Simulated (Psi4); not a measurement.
**C2H3BFN (SMILES FB1C=NC1): r2SCAN/def2-SVP**

Aim: the vertical singlet–triplet gap of C2H3BFN at r2SCAN/def2-SVP, from 2 runs. 

Program for the calculation: Psi4 1.11.

2 further runs of the same task are left out: 2 set aside as unsound or not needed. Runs told in other sessions of the task aren't counted.

### Step 1. The molecule

C2H3BFN has 8 atoms, charge 0, and is taken as a singlet. SMILES: `FB1C=NC1`. The shape is that of a PBE0-D4/def2-TZVP optimisation.

Bond lengths: F1–B2 1.312 Å, B2–C3 1.553 Å, C3–N4 1.291 Å, B2–C5 1.580 Å, N4–C5 1.510 Å, C3–H6 1.087 Å, C5–H7 1.093 Å, C5–H8 1.090 Å. Some angles: F1–B2–C3 135.6°, F1–B2–C5 135.3°, C3–B2–C5 86.1°, B2–C3–N4 90.7°, C3–N4–C5 99.2°, B2–C5–N4 82.2°, B2–C3–H6 145.8°, N4–C3–H6 122.6°, B2–C5–H7 120.5°, B2–C5–H8 118.9°.

### Step 2. Energy and forces at r2SCAN/def2-SVP

c2h3bfn.in

```
memory 2.2 GB

molecule geom {
  0 1
  F      0.213200    -1.007300     1.918400
  B     -0.024100    -0.304800     0.836200
  C      0.319000     1.128500     0.345800
  N      0.303900     0.728600    -0.881200
  C     -0.301700    -0.640600    -0.682300
  H      0.656500     2.120900     0.633900
  H      0.257100    -1.432700    -1.186200
  H     -1.331600    -0.649700    -1.040300
  symmetry c1
}

set basis def2-SVP
set puream true
set e_convergence 1e-09
set d_convergence 1e-08
set scf_type pk
set dft_radial_points 99
set dft_spherical_points 590

result, w = gradient('r2scan', return_wfn=True)
oeprop(w, 'DIPOLE', 'MAYER_INDICES', 'MULLIKEN_CHARGES', title='R2SCAN')
print_variables()
```

Run with:

```
psi4 -n 1 c2h3bfn.in c2h3bfn.out
```

c2h3bfn.out:

```text
[...]
  Running in c1 symmetry.
[...]
  Nuclear repulsion =  145.302480494240513
[...]
  Multiplicity = 1
[...]
  Nalpha       = 18
  Nbeta        = 18
[...]
    Number of basis functions: 85
[...]
   @RKS iter   1:  -256.86245806775719   -1.37695e-01   8.10958e-03 DIIS/ADIIS
[...]
   @RKS iter  13:  -257.12030528821708   -1.59162e-12   3.35541e-09 DIIS
[...]
  @RKS Final Energy:  -257.12030528821708
   => Energetics <=
    Nuclear Repulsion Energy =            145.3024804942405126
    One-Electron Energy =                -638.5319288813060439
    Two-Electron Energy =                 269.3444489386016016
    DFT Exchange-Correlation Energy =     -33.2353058397531456
    Empirical Dispersion Energy =           0.0000000000000000
    VV10 Nonlocal Energy =                  0.0000000000000000
    Total Energy =                       -257.1203052882170823
[...]
  -Total Gradient:
     Atom            X                  Y                   Z
    ------   -----------------  -----------------  -----------------
       1       -0.002103697685     0.003876970009    -0.004695650161
       2        0.002751961449    -0.001184610322     0.000371200899
       3        0.001884074887    -0.000722037818    -0.009261951021
       4       -0.002151223528     0.001182199938     0.012267452075
       5       -0.000970717505    -0.000643793803    -0.003272564050
       6       -0.002631804575    -0.007785260341    -0.001794289228
       7       -0.002995981871     0.005175752516     0.003670602886
       8        0.006211256011     0.000180033700     0.002707054573
[...]
 Multipole Moments:
 ------------------------------------------------------------------------------------
     Multipole            Electronic (a.u.)      Nuclear  (a.u.)        Total (a.u.)
 ------------------------------------------------------------------------------------
 L = 1.  Multiply by 2.5417464519 to convert [e a0] to [Debye]
 Dipole X            :          0.4517903           -0.6714293           -0.2196389
 Dipole Y            :         -1.4036857            1.3570595           -0.0466262
 Dipole Z            :          4.6231123           -4.4530754            0.1700369
 Magnitude           :                                                    0.2816519
[...]
  Mulliken Charges: (a.u.)
   Center  Symbol    Alpha    Beta     Spin     Total
       1     F     4.53610  4.53610  0.00000 -0.07220
       2     B     2.43545  2.43545  0.00000  0.12910
       3     C     2.99922  2.99922  0.00000  0.00157
       4     N     3.61448  3.61448  0.00000 -0.22897
       5     C     3.00484  3.00484  0.00000 -0.00969
       6     H     0.47781  0.47781  0.00000  0.04438
       7     H     0.46943  0.46943  0.00000  0.06113
       8     H     0.46266  0.46266  0.00000  0.07468
   Total alpha = 18.00000, Total beta = 18.00000, Total charge = -0.00000
[...]
```

Wall time 76 s (1 thread of Intel Xeon Platinum 8259CL at 2.50GHz (Skylake/Cascade Lake), shared host); peak memory 1.5 GiB.

### Step 3. The triplet

calc.py

```python
import psi4

psi4.set_memory(2200000000)
psi4.set_num_threads(1)
psi4.core.set_output_file('output.dat', False)

geom = psi4.geometry("""
0 3
F      0.213200    -1.007300     1.918400
B     -0.024100    -0.304800     0.836200
C      0.319000     1.128500     0.345800
N      0.303900     0.728600    -0.881200
C     -0.301700    -0.640600    -0.682300
H      0.656500     2.120900     0.633900
H      0.257100    -1.432700    -1.186200
H     -1.331600    -0.649700    -1.040300
units angstrom
symmetry c1
""")

psi4.set_options({
    'basis': 'def2-SVP',
    'reference': 'uks',
    'puream': True,
    'e_convergence': 1e-09,
    'd_convergence': 1e-08,
    'scf_type': 'pk',
    'dft_radial_points': 99,
    'dft_spherical_points': 590,
    'maxiter': 100,
})

energy_value, wavefunction = psi4.gradient("r2scan", return_wfn=True)
psi4.oeprop(wavefunction, "WIBERG_LOWDIN_INDICES", "DIPOLE", "QUADRUPOLE", title="R2SCAN")
print('gradient / Eh bohr^-1')
print(energy_value.np.round(6))
print(f'energy = {wavefunction.energy():.10f} Eh')
```

Run with:

```
python calc.py
```

output.dat:

```text
[...]
  Running in c1 symmetry.
[...]
  Nuclear repulsion =  145.302480494240513
[...]
  Multiplicity = 3
[...]
  Nalpha       = 19
  Nbeta        = 17
[...]
    Number of basis functions: 85
[...]
   @UKS iter   1:  -256.75392459695320   -2.91613e-02   8.31431e-03 ADIIS/DIIS
[...]
   @UKS iter  17:  -257.01934403706855   -5.68434e-13   4.53935e-09 DIIS
[...]
   @S^2 Observed:                2.008577400E+00
[...]
  @UKS Final Energy:  -257.01934403706855
   => Energetics <=
    Nuclear Repulsion Energy =            145.3024804942405126
    One-Electron Energy =                -638.4385023909101164
    Two-Electron Energy =                 269.3609556653107120
    DFT Exchange-Correlation Energy =     -33.2442778057096646
    Empirical Dispersion Energy =           0.0000000000000000
    VV10 Nonlocal Energy =                  0.0000000000000000
    Total Energy =                       -257.0193440370685494
  UHF NO Occupations:
  HONO-2 :   17  A 1.9981647
  HONO-1 :   18  A 1.0000000
[...]
  -Total Gradient:
     Atom            X                  Y                   Z
    ------   -----------------  -----------------  -----------------
       1        0.006029913291     0.009852827705    -0.019113900641
       2       -0.009264485824    -0.029650767263     0.021036923240
       3       -0.026476622803    -0.034737319955    -0.057169561572
       4        0.027323664754     0.042806894725     0.029984436358
       5       -0.004192568419     0.012730477223     0.030092654556
       6        0.002603399027    -0.006085894802    -0.009161892970
       7       -0.004061504708     0.003558223483     0.003588326601
       8        0.008137695811     0.001702578585     0.000521795369
[...]
 Multipole Moments:
 ------------------------------------------------------------------------------------
     Multipole            Electronic (a.u.)      Nuclear  (a.u.)        Total (a.u.)
 ------------------------------------------------------------------------------------
 L = 1.  Multiply by 2.5417464519 to convert [e a0] to [Debye]
 Dipole X            :          0.4856153           -0.6714293           -0.1858140
 Dipole Y            :         -1.2653937            1.3570595            0.0916658
 Dipole Z            :          3.9582464           -4.4530754           -0.4948291
 Magnitude           :                                                    0.5364562
 L = 2.  Multiply by 1.3450342976 to convert [e a0^2] to [Debye ang]
 Quadrupole XX       :        -35.4997088           14.7365573          -20.7631515
 Quadrupole XY       :        -17.4751022           18.2433946            0.7682925
[...]
```

The script printed:

```text
gradient / Eh bohr^-1
[[ 0.00603   0.009853 -0.019114]
 [-0.009264 -0.029651  0.021037]
 [-0.026477 -0.034737 -0.05717 ]
 [ 0.027324  0.042807  0.029984]
 [-0.004193  0.01273   0.030093]
 [ 0.002603 -0.006086 -0.009162]
 [-0.004062  0.003558  0.003588]
 [ 0.008138  0.001703  0.000522]]
energy = -257.0193440371 Eh
```

Wall time 2.3 min (1 thread of Intel Xeon Platinum 8259CL at 2.50GHz (Skylake/Cascade Lake), shared host); peak memory 1.5 GiB.

### Step 4. Summary of results

At r2SCAN/def2-SVP:

| quantity | value |
| --- | --- |
| singlet: total energy | -257.12031 Eh |
| singlet: dipole moment | 0.72 D |
| singlet: HOMO energy | -6.29 eV |
| singlet: LUMO energy | -2.57 eV |
| singlet: HOMO–LUMO gap | 3.72 eV |
| singlet: largest force on an atom | 0.643 eV/Å |
| triplet: total energy | -257.01934 Eh |
| triplet: dipole moment | 1.36 D |
| triplet: HOMO energy (highest over α and β) | -3.64 eV |
| triplet: ⟨S²⟩ | 2.009 |
| triplet: largest force on an atom | 3.700 eV/Å |
| vertical energy of the triplet above the singlet | 2.747 eV |

**Reading.** At this shape the triplet lies 2.75 eV (265 kJ/mol) above the singlet. The largest force (singlet) is 0.64 eV/Å: the shape isn't a stationary point for this species at this level.
